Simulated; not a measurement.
# LiHgS: which structure is lowest

Aim: relax 2 candidate structures of LiHgS by the same steps and rank them by energy.

Program: an electronic-structure code. Level of theory: DFT PBE, scalar-relativistic, plane waves, PAW. These are calculated values, not measurements.

### 1 The structure to begin with

The structure is tetragonal, space group P4/nmm (No. 129). Conventional cell: a = 4.070 Å, b = 4.070 Å, c = 7.090 Å, α = 90.00°, β = 90.00°, γ = 90.00°. Li (site symmetry 4mm) is surrounded by 5 S at 2.67 to 2.93 Å. Hg (site symmetry -4m2) has 4 S at 2.81 Å and 4 Hg at 2.88 Å and 4 Li at 3.21 Å in its first shell of neighbours. S (site symmetry 4mm) is surrounded by 5 Li at 2.67 to 2.93 Å and 4 Hg at 2.81 Å.

Coordinates:

```xyz
6
Lattice="4.0703 0.0000 0.0000 0.0000 4.0703 0.0000 0.0000 0.0000 7.0897" Properties=species:S:1:pos:R:3 pbc="T T T"
Li    0.0000    2.0352    2.4885
Li    2.0352    0.0000    4.6012
Hg    0.0000    0.0000    0.0000
Hg    2.0352    2.0352    0.0000
S     0.0000    2.0352    5.1542
S     2.0352    0.0000    1.9355
```

This is candidate A: MnVAs type (P4/nmm, No. 129).

### 2 Quick check of gap, pressure and forces (candidate A)

input.yaml reads:

```yaml
crystal:
  lattice:
    - [4.0703023934, 0.0, 0.0]
    - [0.0, 4.0703023934, 0.0]
    - [0.0, 0.0, 7.0896750178]
  atoms:
    - { symbol: Li, position: [0.0, 0.5, 0.351] }
    - { symbol: Li, position: [0.5, 0.0, 0.649] }
    - { symbol: Hg, position: [0.0, 0.0, 0.0] }
    - { symbol: Hg, position: [0.5, 0.5, 0.0] }
    - { symbol: S, position: [0.0, 0.5, 0.727] }
    - { symbol: S, position: [0.5, 0.0, 0.273] }
basis:
  ecutwfc: 420
kpoints:
  mp_grid: { grid: [4, 4, 4] }
hamiltonian:
  xc: pbe
scf:
  occupations: { method: gaussian, width: 0.1 }
  lower_state_search: "off"
output:
  forces: true
  stress: true
  eigenvalues: true
```

On the command line:

```
$ dft run input.yaml --threads 1 --pin off --max-ram 2560MiB --backend cpu --events-out ev --progress --plain --runs-dir out
```

Output, shortened:

```text
[...]
SCF converged after 8 iterations
Free energy (F): -29841.922661 eV
[...]
E sigma→0 (E₀):  -29841.910776 eV
Entropy (-TS):   -0.023769 eV (-3.962 meV/atom)
Fermi energy:    9.010595 eV
[...]
--- Forces (eV/Å), atoms counted from 1 ---
  atom   1  Li     0.00000000     0.00000000     0.23735146
  atom   2  Li    -0.00000000     0.00000000    -0.23735146
  atom   3  Hg    -0.00000000     0.00000000     0.00000000
  atom   4  Hg     0.00000000     0.00000000    -0.00000000
  atom   5  S      0.00000000     0.00000000    -1.78404573
  atom   6  S     -0.00000000     0.00000000     1.78404573
[...]
--- Stress (GPa, compression-positive) ---
        4.970802       0.000000      -0.000000
        0.000000       4.970802       0.000000
       -0.000000       0.000000       5.564595
  P = ⅓ Tr σ = 5.1687 GPa (51.687 kbar)
--- Band table (eV; the first three rows and the last of 18) ---
[...]
```

Run time: 2.1 s. Hardware: 1 thread of Intel Xeon 6975P-C (Granite Rapids), shared host; peak memory 0.44 GiB.

The probe gives pressure 5.2 GPa, largest force 1.78 eV/Å, gap on this mesh none (metal). Stress or forces are large, so a loose relaxation on a coarse mesh comes first.

### 3 Rough relaxation on the coarse mesh (candidate A)

Edit input.yaml of step 2 so:

```diff
@@ -25 +25,6 @@
   eigenvalues: true
+relax:
+  adjacent_minimum: "off"
+  f_tol: 0.04
+  max_steps: 70
+  cell: { stress_tol: 0.4 }
```

On the command line:

```
$ dft run input.yaml --threads 1 --pin off --max-ram 2560MiB --backend cpu --events-out ev --progress --plain --runs-dir out
```

Output:

```text
Warning: RAYON_NUM_THREADS=1 ignored (pool sized by the plan → 1); use --threads N
Engine: dft, x86_64-unknown-linux-gnu
Pseudopotentials: kind: paw
Pseudopotential: Li, paw, valence charge 3, recommended cutoff 420 eV (normal), Li.paw
Pseudopotential: Hg, paw, valence charge 20, recommended cutoff 420 eV (normal), Hg.paw
Pseudopotential: S, paw, valence charge 6, recommended cutoff 420 eV (normal), S.paw
Functional definition: PBE
  parameter kappa = 0.804
  parameter beta = 0.06672455060314922
  exchange = pbe_x(kappa = kappa, mu = beta*pi^2/3)
  correlation = pbe_c(beta = beta)
Crystal: 6 atoms, lattice volume = 117.457 Å³
Basis set: ecut = 420 eV, 2311 PW (Γ), exchange–correlation on 60×60×96 points (8 copies of the dense FFT grid, shifted against one another)
Bands: 35, of which v1, the nominal top of the filled ones, is band 29 counted from 1 (28 counted from 0)
Symmetry: 16 space group operations
Space group: P4/nmm (ITA 129), of the structure as read, at distance tolerance 4.9e-5 Å
k-points: 18 of 64
Non-local potential: Li, projectors of the file, l = 0: 3, l = 1: 2, l = 2: 1
Non-local potential: Hg, projectors of the file, l = 0: 3, l = 1: 2, l = 2: 2, l = 3: 1
Non-local potential: S, projectors of the file, l = 0: 2, l = 1: 2, l = 2: 2
PAW form: soft (Blöchl's): semilocal exchange-correlation on the pseudo side does not see the compensation charge
PAW one-centre angular grid: Li, 110 points (default); XC on 64 Gauss nodes
PAW one-centre angular grid: Hg, 590 points (default); XC on 64 Gauss nodes
PAW one-centre angular grid: S, 110 points (default); XC on 64 Gauss nodes
Initial density: superposition of atomic densities (neutral atoms: chi_scale 0, normalization atom), corrected by the library's trained network
Initial wavefunctions: pseudopotential atomic-orbital guess
Functional: x = pbe(κ = 0.804, μ = 0.2195149727645171), c = pbe(β = 0.06672455060314922)
SCF iter   1: F=—  HF=-29841.924256 eV  |F-HF|=—  |Δ(HF+E_count)|=         —  Δρ=2.91e-3  dr2=1.39e-2  ethr=1.77e-3  ⟨swp⟩=5.7  Hψ=2420  notcnv=0  defer=1
preconditioner: auto → LDOS  [metal: Δε(μ)=0.079 eV  Ē_g=9.866 eV  σ=0.100 eV  W_gap=0.41  n_scr=36 (ndim 8)  ℏωp=21.1 eV  f_vac=0.017  D(μ)=4.85/eV (n_scr^D=38)  β→1.0]
SCF iter   2: F=—  HF=-29841.923223 eV  |F-HF|=—  |Δ(HF+E_count)|=   1.03e-3  Δρ=1.59e-3  dr2=4.96e-3  ethr=2.40e-5  ⟨swp⟩=2.2  Hψ=1121  notcnv=0  defer=2
SCF iter   3: F=—  HF=-29841.922672 eV  |F-HF|=—  |Δ(HF+E_count)|=   5.51e-4  Δρ=7.49e-4  dr2=1.05e-3  ethr=8.56e-6  ⟨swp⟩=2.0  Hψ=950  notcnv=0  defer=2
SCF iter   4: F=—  HF=-29841.922508 eV  |F-HF|=—  |Δ(HF+E_count)|=   1.64e-4  Δρ=3.48e-4  dr2=2.74e-4  ethr=1.81e-6  ⟨swp⟩=2.1  Hψ=909  notcnv=0  defer=2
SCF iter   5: F=—  HF=-29841.922447 eV  |F-HF|=—  |Δ(HF+E_count)|=   6.10e-5  Δρ=1.28e-4  dr2=7.88e-5  ethr=4.72e-7  ⟨swp⟩=2.6  Hψ=1109  notcnv=0  defer=2
SCF iter   6: F=—  HF=-29841.922660 eV  |F-HF|=—  |Δ(HF+E_count)|=   2.13e-4  Δρ=3.77e-5  dr2=4.99e-6  ethr=1.36e-7  ⟨swp⟩=2.1  Hψ=715  notcnv=0  defer=2
SCF iter   7: F=—  HF=-29841.922661 eV  |F-HF|=—  |Δ(HF+E_count)|=   3.84e-7  Δρ=1.06e-5  dr2=2.19e-7  ethr=8.60e-9  ⟨swp⟩=2.2  Hψ=788  notcnv=0  defer=2
SCF iter   8: F=-29841.922661 eV  HF=-29841.922661 eV  |F-HF|=1.57e-8  |Δ(HF+E_count)|=   1.32e-7  Δρ=2.18e-6  dr2=2.47e-8  ethr=1.72e-10  ⟨swp⟩=8.5  Hψ=2677  notcnv=0
SCF 1 converged in 8 iterations: F = -29841.922661 eV  dr2 = 2.47e-8
relax step   1: F+E_penalty+E_count = -29841.92266089 eV  Δ(F+E_penalty+E_count) = +0.000e0 eV  max|allowed force component| = 1.784e0 eV/Å  Δτ_max = 0.0000 Å  P = +5.169 GPa  Ω = 117.457 Å³  (8 SCF iters, dr2 threshold 1.00e-7 eV, accepted)
Crystal: 6 atoms, lattice volume = 123.298 Å³
Basis set: ecut = 420 eV, 2377 PW (Γ), exchange–correlation on 60×60×96 points (8 copies of the dense FFT grid, shifted against one another)
Initial density: handed on by an earlier stage of this run
Initial wavefunctions: those handed on with the density
iter 1 solved again at ethr=2.50e-5 eV; its pass at ethr=3.10e-3 eV (dr2=1.45e-2 eV) is discarded
SCF iter   1: F=—  HF=-29842.413345 eV  |F-HF|=—  |Δ(HF+E_count)|=         —  Δρ=3.56e-3  dr2=1.55e-2  ethr=2.50e-5  ⟨swp⟩=1.7  Hψ=2992  notcnv=0
preconditioner: auto → Resta (q_TF=auto, 2.406 Å⁻¹)  ε∞=5.5  [insulator: Δε(μ)=0.108 eV  Ē_g=9.699 eV  σ=0.100 eV  W_gap=0.50  n_scr=36 (ndim 8)  ℏωp=20.6 eV  f_vac=0.006  D(μ)=4.30/eV (n_scr^D=36)  ε∞_Penn≈5.5]
SCF iter   2: F=—  HF=-29842.411384 eV  |F-HF|=—  |Δ(HF+E_count)|=   1.96e-3  Δρ=1.91e-3  dr2=3.99e-3  ethr=2.50e-5  ⟨swp⟩=1.0  Hψ=630  notcnv=0
preconditioner: auto → Kerker (q_TF=auto, 2.406 Å⁻¹)  [metal: Δε(μ)=0.103 eV  Ē_g=9.681 eV  σ=0.100 eV  W_gap=0.49  n_scr=36 (ndim 8)  ℏωp=20.6 eV  f_vac=0.007  D(μ)=4.24/eV (n_scr^D=36)]
SCF iter   3: F=—  HF=-29842.411408 eV  |F-HF|=—  |Δ(HF+E_count)|=   2.39e-5  Δρ=4.51e-4  dr2=5.38e-4  ethr=6.87e-6  ⟨swp⟩=2.7  Hψ=900  notcnv=0
SCF iter   4: F=—  HF=-29842.411491 eV  |F-HF|=—  |Δ(HF+E_count)|=   8.34e-5  Δρ=1.23e-4  dr2=8.82e-5  ethr=9.28e-7  ⟨swp⟩=1.9  Hψ=716  notcnv=0
SCF iter   5: F=—  HF=-29842.411485 eV  |F-HF|=—  |Δ(HF+E_count)|=   6.17e-6  Δρ=4.46e-5  dr2=8.16e-6  ethr=1.52e-7  ⟨swp⟩=2.0  Hψ=723  notcnv=0
SCF iter   6: F=—  HF=-29842.411486 eV  |F-HF|=—  |Δ(HF+E_count)|=   8.79e-7  Δρ=1.62e-5  dr2=7.21e-7  ethr=1.41e-8  ⟨swp⟩=2.0  Hψ=744  notcnv=0
SCF iter   7: F=-29842.411486 eV  HF=-29842.411486 eV  |F-HF|=2.82e-8  |Δ(HF+E_count)|=   3.15e-7  Δρ=6.18e-6  dr2=6.67e-8  ethr=1.03e-9  ⟨swp⟩=5.2  Hψ=2384  notcnv=0
SCF 2 converged in 7 iterations: F = -29842.411486 eV  dr2 = 6.67e-8
relax step   2: F+E_penalty+E_count = -29842.41148599 eV  Δ(F+E_penalty+E_count) = -4.888e-1 eV  max|allowed force component| = 3.257e-1 eV/Å  Δτ_max = 0.1950 Å  P = -0.284 GPa  Ω = 123.298 Å³  energy of the carried Pulay correction = -8.742e-4 eV  (7 SCF iters, dr2 threshold 6.00e-7 eV, accepted)
Crystal: 6 atoms, lattice volume = 122.152 Å³
Basis set: ecut = 420 eV, 2401 PW (Γ), exchange–correlation on 60×60×96 points (8 copies of the dense FFT grid, shifted against one another)
iter 1 solved again at ethr=2.38e-4 eV; its pass at ethr=3.10e-3 eV (dr2=1.38e-1 eV) is discarded
SCF iter   1: F=—  HF=-29842.472375 eV  |F-HF|=—  |Δ(HF+E_count)|=         —  Δρ=5.24e-3  dr2=1.38e-1  ethr=2.38e-4  ⟨swp⟩=1.1  Hψ=2918  notcnv=0
preconditioner: auto → Kerker (q_TF=auto, 2.410 Å⁻¹)  [metal: Δε(μ)=0.066 eV  Ē_g=9.690 eV  σ=0.100 eV  W_gap=0.36  n_scr=36 (ndim 8)  ℏωp=20.7 eV  f_vac=0.001  D(μ)=4.11/eV (n_scr^D=36)]
SCF iter   2: F=—  HF=-29842.460111 eV  |F-HF|=—  |Δ(HF+E_count)|=   1.23e-2  Δρ=3.09e-3  dr2=5.99e-2  ethr=2.38e-4  ⟨swp⟩=1.0  Hψ=630  notcnv=0
SCF iter   3: F=—  HF=-29842.450626 eV  |F-HF|=—  |Δ(HF+E_count)|=   9.49e-3  Δρ=8.06e-4  dr2=4.48e-3  ethr=1.03e-4  ⟨swp⟩=2.0  Hψ=710  notcnv=0
SCF iter   4: F=—  HF=-29842.449766 eV  |F-HF|=—  |Δ(HF+E_count)|=   8.60e-4  Δρ=3.44e-4  dr2=4.25e-4  ethr=7.73e-6  ⟨swp⟩=2.0  Hψ=707  notcnv=0
SCF iter   5: F=—  HF=-29842.450042 eV  |F-HF|=—  |Δ(HF+E_count)|=   2.76e-4  Δρ=1.14e-4  dr2=2.11e-5  ethr=7.33e-7  ⟨swp⟩=2.0  Hψ=756  notcnv=0
SCF iter   6: F=—  HF=-29842.450070 eV  |F-HF|=—  |Δ(HF+E_count)|=   2.82e-5  Δρ=2.65e-5  dr2=8.07e-7  ethr=3.63e-8  ⟨swp⟩=2.0  Hψ=977  notcnv=0
SCF iter   7: F=-29842.450072 eV  HF=-29842.450072 eV  |F-HF|=1.00e-7  |Δ(HF+E_count)|=   1.92e-6  Δρ=8.90e-6  dr2=1.09e-7  ethr=1.03e-9  ⟨swp⟩=6.1  Hψ=2630  notcnv=0
SCF 3 converged in 7 iterations: F = -29842.450072 eV  dr2 = 1.09e-7
relax step   3: F+E_penalty+E_count = -29842.45007216 eV  Δ(F+E_penalty+E_count) = -3.859e-2 eV  max|allowed force component| = 1.850e-1 eV/Å  Δτ_max = 0.1309 Å  P = +0.106 GPa  Ω = 122.152 Å³  energy of the carried Pulay correction = -7.060e-4 eV  (7 SCF iters, dr2 threshold 6.00e-7 eV, accepted)
Crystal: 6 atoms, lattice volume = 122.117 Å³
iter 1 solved again at ethr=4.83e-5 eV; its pass at ethr=3.10e-3 eV (dr2=2.80e-2 eV) is discarded
SCF iter   1: F=—  HF=-29842.471503 eV  |F-HF|=—  |Δ(HF+E_count)|=         —  Δρ=2.70e-3  dr2=2.79e-2  ethr=4.83e-5  ⟨swp⟩=1.2  Hψ=2874  notcnv=0
preconditioner: auto → Resta (q_TF=auto, 2.410 Å⁻¹)  ε∞=5.5  [insulator: Δε(μ)=0.129 eV  Ē_g=9.762 eV  σ=0.100 eV  W_gap=0.60  n_scr=36 (ndim 8)  ℏωp=20.7 eV  f_vac=0.004  D(μ)=3.92/eV (n_scr^D=36)  ε∞_Penn≈5.5]
SCF iter   2: F=—  HF=-29842.466576 eV  |F-HF|=—  |Δ(HF+E_count)|=   4.93e-3  Δρ=1.29e-3  dr2=5.54e-3  ethr=4.81e-5  ⟨swp⟩=1.9  Hψ=691  notcnv=0
SCF iter   3: F=—  HF=-29842.465279 eV  |F-HF|=—  |Δ(HF+E_count)|=   1.30e-3  Δρ=2.73e-4  dr2=1.79e-4  ethr=9.55e-6  ⟨swp⟩=2.0  Hψ=710  notcnv=0
SCF iter   4: F=—  HF=-29842.465459 eV  |F-HF|=—  |Δ(HF+E_count)|=   1.80e-4  Δρ=7.83e-5  dr2=1.21e-5  ethr=3.08e-7  ⟨swp⟩=2.0  Hψ=808  notcnv=0
SCF iter   5: F=—  HF=-29842.465462 eV  |F-HF|=—  |Δ(HF+E_count)|=   3.02e-6  Δρ=3.44e-5  dr2=1.27e-6  ethr=2.09e-8  ⟨swp⟩=2.1  Hψ=945  notcnv=0
SCF iter   6: F=-29842.465462 eV  HF=-29842.465462 eV  |F-HF|=7.80e-8  |Δ(HF+E_count)|=   1.24e-7  Δρ=7.17e-6  dr2=7.34e-8  ethr=1.03e-9  ⟨swp⟩=6.1  Hψ=2638  notcnv=0
SCF 4 converged in 6 iterations: F = -29842.465462 eV  dr2 = 7.34e-8
relax step   4: F+E_penalty+E_count = -29842.46546237 eV  Δ(F+E_penalty+E_count) = -1.539e-2 eV  max|allowed force component| = 3.131e-2 eV/Å  Δτ_max = 0.0453 Å  P = -0.143 GPa  Ω = 122.117 Å³  energy of the carried Pulay correction = -7.008e-4 eV  (6 SCF iters, dr2 threshold 6.00e-7 eV, accepted)
Basis set: ecut = 420 eV, 2401 PW (Γ), exchange–correlation on 60×60×100 points (8 copies of the dense FFT grid, shifted against one another)
Initial wavefunctions: pseudopotential atomic-orbital guess (no wavefunctions were taken with the density)
iter 1 solved again at ethr=3.50e-7 eV; its pass at ethr=3.10e-3 eV (dr2=2.03e-4 eV) is discarded
SCF iter   1: F=—  HF=-29842.464724 eV  |F-HF|=—  |Δ(HF+E_count)|=         —  Δρ=2.48e-4  dr2=2.53e-6  ethr=3.50e-7  ⟨swp⟩=3.0  Hψ=3932  notcnv=0
preconditioner: auto → Resta (q_TF=auto, 2.410 Å⁻¹)  ε∞=5.5  [insulator: Δε(μ)=0.122 eV  Ē_g=9.756 eV  σ=0.100 eV  W_gap=0.58  n_scr=36 (ndim 8)  ℏωp=20.7 eV  f_vac=0.003  D(μ)=3.89/eV (n_scr^D=36)  ε∞_Penn≈5.5]
SCF iter   2: F=—  HF=-29842.465696 eV  |F-HF|=—  |Δ(HF+E_count)|=   9.72e-4  Δρ=1.26e-4  dr2=6.31e-7  ethr=4.37e-9  ⟨swp⟩=2.0  Hψ=1005  notcnv=0
SCF iter   3: F=—  HF=-29842.465988 eV  |F-HF|=—  |Δ(HF+E_count)|=   2.93e-4  Δρ=9.37e-6  dr2=2.49e-8  ethr=1.09e-9  ⟨swp⟩=2.0  Hψ=1007  notcnv=0
SCF iter   4: F=—  HF=-29842.465990 eV  |F-HF|=—  |Δ(HF+E_count)|=   1.38e-6  Δρ=1.57e-6  dr2=5.62e-9  ethr=4.29e-11  ⟨swp⟩=2.8  Hψ=985  notcnv=0
iter 5 did not close the SCF: its close was put off for the readings that it lacked (scf_convergence_deferred on its scf_iter line)
SCF iter   5: F=-29842.465990 eV  HF=-29842.465990 eV  |F-HF|=7.28e-11  |Δ(HF+E_count)|=   2.88e-9  Δρ=4.58e-7  dr2=5.69e-10  ethr=9.68e-12  ⟨swp⟩=2.0  Hψ=830  notcnv=0
SCF iter   6: F=-29842.465990 eV  HF=-29842.465990 eV  |F-HF|=1.46e-11  |Δ(HF+E_count)|=  1.71e-10  Δρ=1.62e-7  dr2=3.53e-11  ethr=1.00e-12  ⟨swp⟩=2.2  Hψ=1817  notcnv=0
SCF 5 converged in 6 iterations: F = -29842.465990 eV  dr2 = 3.53e-11
relax step   5: F+E_penalty+E_count = -29842.46598968 eV  Δ(F+E_penalty+E_count) = -5.273e-4 eV  max|allowed force component| = 3.136e-2 eV/Å  Δτ_max = 0.0000 Å  P = -0.147 GPa  Ω = 122.117 Å³  stress off target by 1.57e-1 GPa  SCF on the basis re-selected at this cell (its energy is not comparable with the rows above)  (6 SCF iters)
basis re-selected at this cell: Δ(F+E_penalty+E_count) = -5.273e-4 eV, ΔP = -0.004 GPa vs the last step (what re-selecting the basis moved, of the pressure what is left beyond the Pulay correction that the steps carried, after the strain that the cell walked since its last selection, with what the two solves' SCF thresholds leave and, on support functions, any second-order correction that the steps lacked; it is no measure of the basis error at this ecutwfc). The dense FFT grid was sized anew with the basis: this SCF ran on 30×30×50 points, the steps before it on 30×30×48, so part of this shift can come from that change (see relax.cell in the input reference). This SCF's stress stands 1.57e-1 GPa from its target on what of the cell is left free (relax.cell.stress_tol is 4.00e-1 GPa) and its largest allowed force component is 3.14e-2 eV/Å (relax.f_tol is 4.00e-2 eV/Å): within both
SCF converged after 6 iterations
Free energy (F): -29842.465990 eV
Harris-Foulkes:  -29842.465990 eV  (|F-HF|=1.46e-11)
Internal energy: -29842.446553 eV  (E = F + TS)
E sigma→0 (E₀):  -29842.456271 eV
Entropy (-TS):   -0.019437 eV (-3.239 meV/atom)
Fermi energy:    7.587488 eV
--- Per-component energies (eV) ---
  E_band       = -1179.288335
  E_kinetic    = 1461.352375
  E_local      = -9286.390896  (includes V_loc(G=0)·N_el)
  E_nonlocal   = 135.815353
  E_hartree    = 4076.857755
  E_xc         = -655.506628
  E_vxc        = -725.755624  (∫ρ·V_xc dr)
  E_paw        = -21131.302452  (= ΣΔE_a)
  E_vpaw       = -918.026396  (= ΣTr[D̂ρ^β])
  E_aug_tail   = 0.001909  (compensation charges beyond the density's cutoff)
  E_ewald      = -4443.273970
  E_smearing   = -0.019437  (= −TS)
  E_closure    = 0.000000  (closes the sum)
  Σ components = -29842.465990   (vs F -29842.465990, Δ=0.00e0)
--- Forces (eV/Å), atoms counted from 1 ---
  atom   1  Li    -0.00000000     0.00000000     0.00385331
  atom   2  Li     0.00000000    -0.00000000    -0.00385331
  atom   3  Hg     0.00000000     0.00000000     0.00000000
  atom   4  Hg    -0.00000000    -0.00000000     0.00000000
  atom   5  S      0.00000000     0.00000000     0.03136333
  atom   6  S     -0.00000000    -0.00000000    -0.03136333
  max |Σ_I F_I| component: 6.94e-18 eV/Å
--- Stress (GPa, compression-positive) ---
       -0.156873       0.000000       0.000000
        0.000000      -0.156873      -0.000000
        0.000000      -0.000000      -0.128189
  P = ⅓ Tr σ = -0.1473 GPa (-1.473 kbar)
--- Band table (eV; the first three rows and the last of 18) ---
  k-point 0: bands = ["-107.2942", "-107.2886", "-55.8299", "-55.8299", "-55.7509", "-55.7509", "-55.6635", "-55.6496", "-38.2093", "-38.2069", "-4.4185", "-3.8998", "-0.9156", "-0.8812", "-0.5785", "0.3356", "0.3356", "1.4131", "1.4131", "1.4266", "1.5409", "1.7802", "2.5466", "5.5898", "5.9562", "5.9562", "6.3860", "7.0106", "7.0106", "10.3017", "10.3606", "11.0382", "11.0382", "12.7070", "13.4410"]
  k-point 1: bands = ["-107.2942", "-107.2886", "-55.8299", "-55.8299", "-55.7509", "-55.7509", "-55.6635", "-55.6496", "-38.2093", "-38.2069", "-4.3536", "-3.9882", "-0.8861", "-0.8812", "-0.5898", "0.3342", "0.3342", "1.4133", "1.4133", "1.4270", "1.6546", "1.7802", "2.5466", "4.9417", "6.0852", "6.0852", "6.8215", "6.8215", "7.1301", "10.0128", "10.3396", "11.1735", "11.1735", "12.5895", "12.9608"]
  k-point 2: bands = ["-107.2942", "-107.2886", "-55.8299", "-55.8299", "-55.7509", "-55.7509", "-55.6635", "-55.6496", "-38.2093", "-38.2069", "-4.2029", "-4.1618", "-0.8812", "-0.8557", "-0.6028", "0.3328", "0.3328", "1.4134", "1.4134", "1.4275", "1.7802", "1.7849", "2.5466", "4.5314", "6.4157", "6.4157", "6.4345", "6.4345", "7.7084", "9.5899", "10.3815", "11.3107", "11.3107", "12.5171", "12.6495"]
  k-point 17: bands = ["-107.2914", "-107.2914", "-55.8373", "-55.8373", "-55.7445", "-55.7445", "-55.6565", "-55.6565", "-38.2078", "-38.2078", "-3.7324", "-3.7324", "-0.5692", "-0.5692", "0.2357", "0.2357", "0.9176", "0.9176", "1.1575", "1.1575", "1.5497", "1.5497", "4.4767", "4.4767", "4.8423", "4.8423", "5.0472", "5.0472", "8.2369", "8.2369", "8.6052", "8.6052", "12.1600", "12.1600", "12.8078"]
--- Relaxed structure (4 steps of the walk, 4 accepted, 1 SCFs on fresh bases) ---
  F+E_penalty+E_count = -29842.46598968 eV   max|allowed force component| = 3.136e-2 eV/Å   (the final SCF, on the basis selected at the relaxed cell)
  cell:  # Å, volume = 122.1167 Å³
    - [4.053146647190004, -3.5015096672964244e-35, 4.0017254915599854e-33]
    - [-3.5015096672964244e-35, 4.053146647190004, -1.2405348535564474e-33]
    - [6.691418309712904e-33, -2.1607704071890114e-33, 7.433447637898094]
  atoms:
    - { symbol: Li, position: [5.687360368241164e-33, 0.5, 0.3651141929944068] }
    - { symbol: Li, position: [0.5, 1.3406378646327054e-34, 0.634885807005593] }
    - { symbol: Hg, position: [-4.136755223985555e-33, 3.4698862378728853e-34, -1.0866111293123117e-34] }
    - { symbol: Hg, position: [0.5, 0.5, -2.1382117680737565e-50] }
    - { symbol: S, position: [-2.829632949813132e-33, 0.5, 0.6916689636582081] }
    - { symbol: S, position: [0.5, -7.649521933492498e-34, 0.3083310363417918] }
```

Run time: 12 s. Hardware: 1 thread of Intel Xeon 6975P-C (Granite Rapids), shared host; peak memory 0.46 GiB.

The steps of the relaxation:

```
step  energy from step 1 (eV/cell)  largest force component (eV/Å)  pressure (GPa)  volume (Å³)
   1                        0.0000                          1.7840            5.17       117.46
   2                       -0.4888                          0.3257           -0.28       123.30
   3                       -0.5274                          0.1850            0.11       122.15
   4                       -0.5428                          0.0313           -0.14       122.12
   5                       -0.5433                          0.0314           -0.15       122.12
```

Step 1 is the start. Step 5 repeats the geometry before it on a plane-wave basis chosen anew for that cell, so its energy need not be comparable with the rows above.

|  | before | after | change |
| --- | --- | --- | --- |
| a (Å) | 4.070 | 4.053 | -0.4 % |
| b (Å) | 4.070 | 4.053 | -0.4 % |
| c (Å) | 7.090 | 7.433 | +4.8 % |
| volume (Å³/atom) | 19.58 | 20.35 | +4.0 % |
| shortest distance (Å) | 2.666 | 2.427 | -8.9 % |
| space group (0.01 Å) | P4/nmm | P4/nmm | same |

The run keeps the 16 symmetry operations of the start, so it could not have lowered the symmetry.

(Part 1 of 4 ends here.)
